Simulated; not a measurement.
# Ta2Si: a trial structure relaxed, part 2 of 2

The task: take a trial cell of Ta2Si to zero force and stress.

DFT PBE, scalar-relativistic, plane waves, PAW. The steps go on from the part before.

**4. Relaxation on the finer mesh**

The end of the coarse run is made exact in the group found at a tolerance of 0.06 Å and reduced to its primitive cell.

Contents of input.yaml:

```yaml
crystal:
  lattice:
    - [3.4673337803, 0.0, 0.0]
    - [0.0, 3.4673337803, 0.0]
    - [0.0, 0.0, 5.2229672477]
  atoms:
    - { symbol: Ta, position: [0.0, 0.0, 0.0] }
    - { symbol: Ta, position: [0.0, 0.0, 0.5] }
    - { symbol: Si, position: [0.5, 0.5, 0.5] }
basis:
  ecutwfc: 420
kpoints:
  mp_grid: { grid: [14, 14, 10] }
hamiltonian:
  xc: pbe
scf:
  occupations: { method: gaussian, width: 0.1 }
output:
  forces: true
  stress: true
  eigenvalues: true
  write_density: true
  write_potential: true
  elf: true
  volumetric_format: npy
relax:
  adjacent_minimum: "off"
  f_tol: 0.01
  max_steps: 80
  cell: { stress_tol: 0.05 }
```

The run is started by

```sh
$ dft run input.yaml --threads 1 --pin off --max-ram 2560MiB --backend cpu --events-out ev --progress --plain --runs-dir out
```

What it wrote, shortened:

```text
Warning: RAYON_NUM_THREADS=1 ignored (pool sized by the plan → 1); use --threads N
[...]
Pseudopotentials: kind: paw
Pseudopotential: Ta, paw, valence charge 13, recommended cutoff 420 eV (normal), Ta.paw
Pseudopotential: Si, paw, valence charge 4, recommended cutoff 420 eV (normal), Si.paw
Functional definition: PBE
[...]
Crystal: 3 atoms, lattice volume = 62.793 Å³
Basis set: ecut = 420 eV, 1237 PW (Γ), exchange–correlation on 48×48×72 points (8 copies of the dense FFT grid, shifted against one another)
Bands: 19, of which v1, the nominal top of the filled ones, is band 15 counted from 1 (14 counted from 0)
Symmetry: 16 space group operations
Space group: P4/mmm (ITA 123), of the structure as read, at distance tolerance 4.0e-5 Å
k-points: 216 of 1960
[...]
SCF iter   1: F=—  HF=-20497.112065 eV  |F-HF|=—  |Δ(HF+E_count)|=         —  Δρ=6.34e-3  dr2=2.84e-2  ethr=1.77e-3  ⟨swp⟩=5.0  Hψ=19788  notcnv=0
[...]
       -0.039724       0.000000       0.000000
        0.000000      -0.039724       0.000000
        0.000000       0.000000      -0.036459
  P = ⅓ Tr σ = -0.0386 GPa (-0.386 kbar)
--- Band table (eV; the first three rows and the last of 216) ---
  k-point 0: bands = ["-55.7284", "-54.4867", "-22.5999", "-22.1853", "-22.1853", "-21.1374", "-21.1374", "-20.6110", "2.4506", "8.5774", "9.9375", "10.3610", "10.4171", "11.7564", "11.7564", "12.2515", "13.1950", "14.3902", "14.3902"]
[...]
--- Relaxed structure (2 steps of the walk, 2 accepted, 1 SCFs on fresh bases) ---
  F+E_penalty+E_count = -20497.10709688 eV   max|allowed force component| = 4.602e-31 eV/Å   (the final SCF, on the basis selected at the relaxed cell)
  cell:  # Å, volume = 62.9206 Å³
    - [3.473924852601384, 4.200231977928846e-35, 0.0]
    - [4.200231977928846e-35, 3.473924852601384, 0.0]
    - [0.0, 0.0, 5.2137704932026265]
  atoms:
    - { symbol: Ta, position: [-5.966746175986044e-37, -5.424314705441858e-38, 0.0] }
    - { symbol: Ta, position: [-1.6272944116325575e-37, 5.424314705441858e-38, 0.5] }
    - { symbol: Si, position: [0.5, 0.5, 0.5] }
```

Wall time 99 s (1 thread of Intel Xeon at 2.50GHz (Skylake/Cascade Lake), shared host); peak memory 0.52 GiB.

Step by step:

```csv
step,energy from step 1 (eV/cell),largest force component (eV/Å),pressure (GPa),volume (Å³)
1,0.0000,0.0000,0.24,62.79
2,-0.0004,0.0000,-0.04,62.92
3,-0.0005,0.0000,-0.04,62.92
```

Step 1 is the start. Step 3 repeats the geometry before it on a plane-wave basis chosen anew for that cell, so its energy need not be comparable with the rows above.

|  | before | after | change |
| --- | --- | --- | --- |
| a (Å) | 3.467 | 3.474 | +0.2 % |
| b (Å) | 3.467 | 3.474 | +0.2 % |
| c (Å) | 5.223 | 5.214 | -0.2 % |
| volume (Å³/atom) | 20.93 | 20.97 | +0.2 % |
| shortest distance (Å) | 2.452 | 2.456 | +0.2 % |
| space group (0.01 Å) | P4/mmm | P4/mmm | same |

The run keeps the 16 symmetry operations of the start, so it could not have lowered the symmetry.

Density in a lattice plane of the grid's cell (edges 3.47 and 3.47 Å, at 0.500 of the third edge), which holds Ta and Si.

Ten even steps from '0' (0.05 e/Å³) to '9' (4.45 e/Å³):
```
899974210000000001247999
999863210000000001236899
887642100000000000124678
554321100000000000112345
222111100000000000111122
110000011100000111000001
000000011000000011000000
000000000000000000000000
000000000000000000000000
000000000000000000000000
000000000000000000000000
000000000000000000000000
000000011000000011000000
110000011100000111000001
222111100000000000111122
554321100000000000112345
887642100000000000124678
999863210000000001236899
899974210000000001247999
789974210000000001247998
```
Columns run along the first of these edges and rows up along the second, over one cell in 24 and 20 even steps from the bottom left corner. Atoms in the plane (fractional): Ta at (1.00, 0.00), Si at (0.50, 0.50).

ELF in the same plane.

Values, 12 rows by 12 columns:
```
0.36 0.59 0.72 0.37 0.19 0.42 0.56 0.42 0.19 0.37 0.72 0.59
0.72 0.72 0.59 0.33 0.42 0.66 0.75 0.66 0.42 0.33 0.59 0.72
0.40 0.37 0.33 0.46 0.69 0.77 0.78 0.77 0.69 0.46 0.33 0.37
0.12 0.19 0.42 0.69 0.77 0.65 0.56 0.65 0.77 0.69 0.42 0.19
0.29 0.42 0.66 0.77 0.65 0.40 0.37 0.40 0.65 0.77 0.66 0.42
0.44 0.56 0.75 0.78 0.56 0.37 0.56 0.37 0.56 0.78 0.75 0.56
0.29 0.42 0.66 0.77 0.65 0.40 0.37 0.40 0.65 0.77 0.66 0.42
0.12 0.19 0.42 0.69 0.77 0.65 0.56 0.65 0.77 0.69 0.42 0.19
0.40 0.37 0.33 0.46 0.69 0.77 0.78 0.77 0.69 0.46 0.33 0.37
0.72 0.72 0.59 0.33 0.42 0.66 0.75 0.66 0.42 0.33 0.59 0.72
0.36 0.59 0.72 0.37 0.19 0.42 0.56 0.42 0.19 0.37 0.72 0.59
0.01 0.36 0.72 0.40 0.12 0.29 0.44 0.29 0.12 0.40 0.72 0.36
```
Columns run along the first of these edges and rows up along the second, over one cell in 12 and 12 even steps from the bottom left corner. Atoms in the plane (fractional): Ta at (1.00, 0.00), Si at (0.50, 0.50).

Both are smooth fields of the valence electrons: close to the nuclei they are not physical.

Outside the cores ELF peaks at 0.81 beside Si, off the lines to its neighbours, 1.0 Å from Si; 0.57 between the atoms, 1.7 Å from Ta.

**5. A further run, with the input changed**

Contents of input.yaml:

```yaml
crystal:
  lattice:
    - [3.4739248526, 0.0, 0.0]
    - [0.0, 3.4739248526, 0.0]
    - [0.0, 0.0, 5.2137704932]
  atoms:
    - { symbol: Ta, position: [0.0, 0.0, 0.0] }
    - { symbol: Ta, position: [0.0, 0.0, 0.5] }
    - { symbol: Si, position: [0.5, 0.5, 0.5] }
basis:
  ecutwfc: 420
kpoints:
  mp_grid: { grid: [1, 1, 1] }
hamiltonian:
  xc: pbe
scf:
  occupations: { method: gaussian, width: 0.1 }
  max_iter: 80
output:
  forces: true
  eigenvalues: true
  stress: true
```

The run is started by

```sh
$ dft run input.yaml --threads 1 --pin off --max-ram 2560MiB --backend cpu --events-out ev --progress --plain --runs-dir out
```

What it wrote, shortened:

```text
Warning: RAYON_NUM_THREADS=1 ignored (pool sized by the plan → 1); use --threads N
[...]
[... 4 set-up lines as earlier in the session ...]
[...]
Crystal: 3 atoms, lattice volume = 62.921 Å³
Basis set: ecut = 420 eV, 1237 PW (Γ), exchange–correlation on 48×48×72 points (8 copies of the dense FFT grid, shifted against one another)
Bands: 19, of which v1, the nominal top of the filled ones, is band 15 counted from 1 (14 counted from 0)
[... 2 set-up lines as earlier in the session ...]
k-points: 1
[...]
SCF iter   1: F=—  HF=-20498.459427 eV  |F-HF|=—  |Δ(HF+E_count)|=         —  Δρ=7.96e-2  dr2=7.41e0  ethr=1.77e-3  ⟨swp⟩=5.0  Hψ=96  notcnv=0
[...]
SCF iter  21: F=-20496.159955 eV  HF=-20496.159955 eV  |F-HF|=2.95e-9  |Δ(HF+E_count)|=   3.43e-8  Δρ=3.79e-6  dr2=8.09e-9  ethr=3.33e-10  ⟨swp⟩=3.0  Hψ=81  notcnv=0
[...]
SCF converged after 21 iterations
Free energy (F): -20496.159955 eV
[...]
E sigma→0 (E₀):  -20496.107730 eV
Entropy (-TS):   -0.104450 eV (-34.817 meV/atom)
Fermi energy:    12.492170 eV
[...]
--- Forces (eV/Å), atoms counted from 1 ---
  atom   1  Ta    -0.00000000     0.00000000     0.00000000
  atom   2  Ta    -0.00000000     0.00000000     0.00000000
  atom   3  Si    -0.00000000    -0.00000000     0.00000000
[...]
--- Stress (GPa, compression-positive) ---
      -12.553056       0.000000       0.000000
        0.000000     -12.553056       0.000000
        0.000000       0.000000     -35.637719
  P = ⅓ Tr σ = -20.2479 GPa (-202.479 kbar)
--- Band table (eV) ---
  k-point 0: bands = ["-54.8371", "-53.7982", "-21.5520", "-21.5520", "-21.2183", "-20.8206", "-20.8206", "-19.3847", "1.0502", "9.0736", "9.3982", "9.8292", "11.4378", "12.4030", "12.4030", "12.5692", "12.6131", "12.6502", "12.6502", "15.7560", "18.2492", "18.2492", "18.5768"]
```

Run time: 2.7 s. Hardware: 1 thread of Intel Xeon at 2.50GHz (Skylake/Cascade Lake), shared host; peak memory 0.29 GiB.

**6. Checking the result**

This run ends as converged. It gives a pressure of -20 GPa, far from the sound run.

In the input, kpoints.mp_grid.grid is [1, 1, 1]. One k-point can't sample the Brillouin zone of so small a cell.

The way back: set kpoints.mp_grid.grid to [14, 14, 10].

```csv
run,ending,energy change,pressure (GPa),gap (eV),force (eV/Å),cycles,time
step 4,converged,0,0.0,0.00,0.00,-,99 s
altered,converged,+315.7 meV/atom,-20.2,0.17,0.00,21,2.7 s
```

Changing the k-point mesh moves the energy by +315.7 meV/atom, and the pressure goes from 0.0 to -20.2 GPa and a gap of 0.17 eV opens on the mesh. The energy is not variational in the mesh, so the sign tells nothing. A gap read on a mesh depends on which points the mesh holds, and a coarse mesh shifts the density too.

**7. Summary of results**

What follows sums up all 2 parts. Changes of volume or cell count from the first structure of part 1.

| quantity | value |
| --- | --- |
| symmetry at the end (tolerance 0.05 Å) | space group P4/mmm (No. 123) |
| conventional cell | a = 3.474 Å, b = 3.474 Å, c = 5.214 Å, α = 90.00°, β = 90.00°, γ = 90.00° |
| volume | 20.97 Å³/atom |
| energy over the elements | +1.07 eV/atom |
| gap on the mesh | none (metal) |

**Reading.** The space group P4/mmm (No. 123) is kept, and the volume per atom grows by 19.5 % from the first guess. With a positive formation energy it can't be a ground state. No finished test with a distortion of lower symmetry is shown, so the end may be a saddle point. Spin-orbit coupling is left out for Ta.
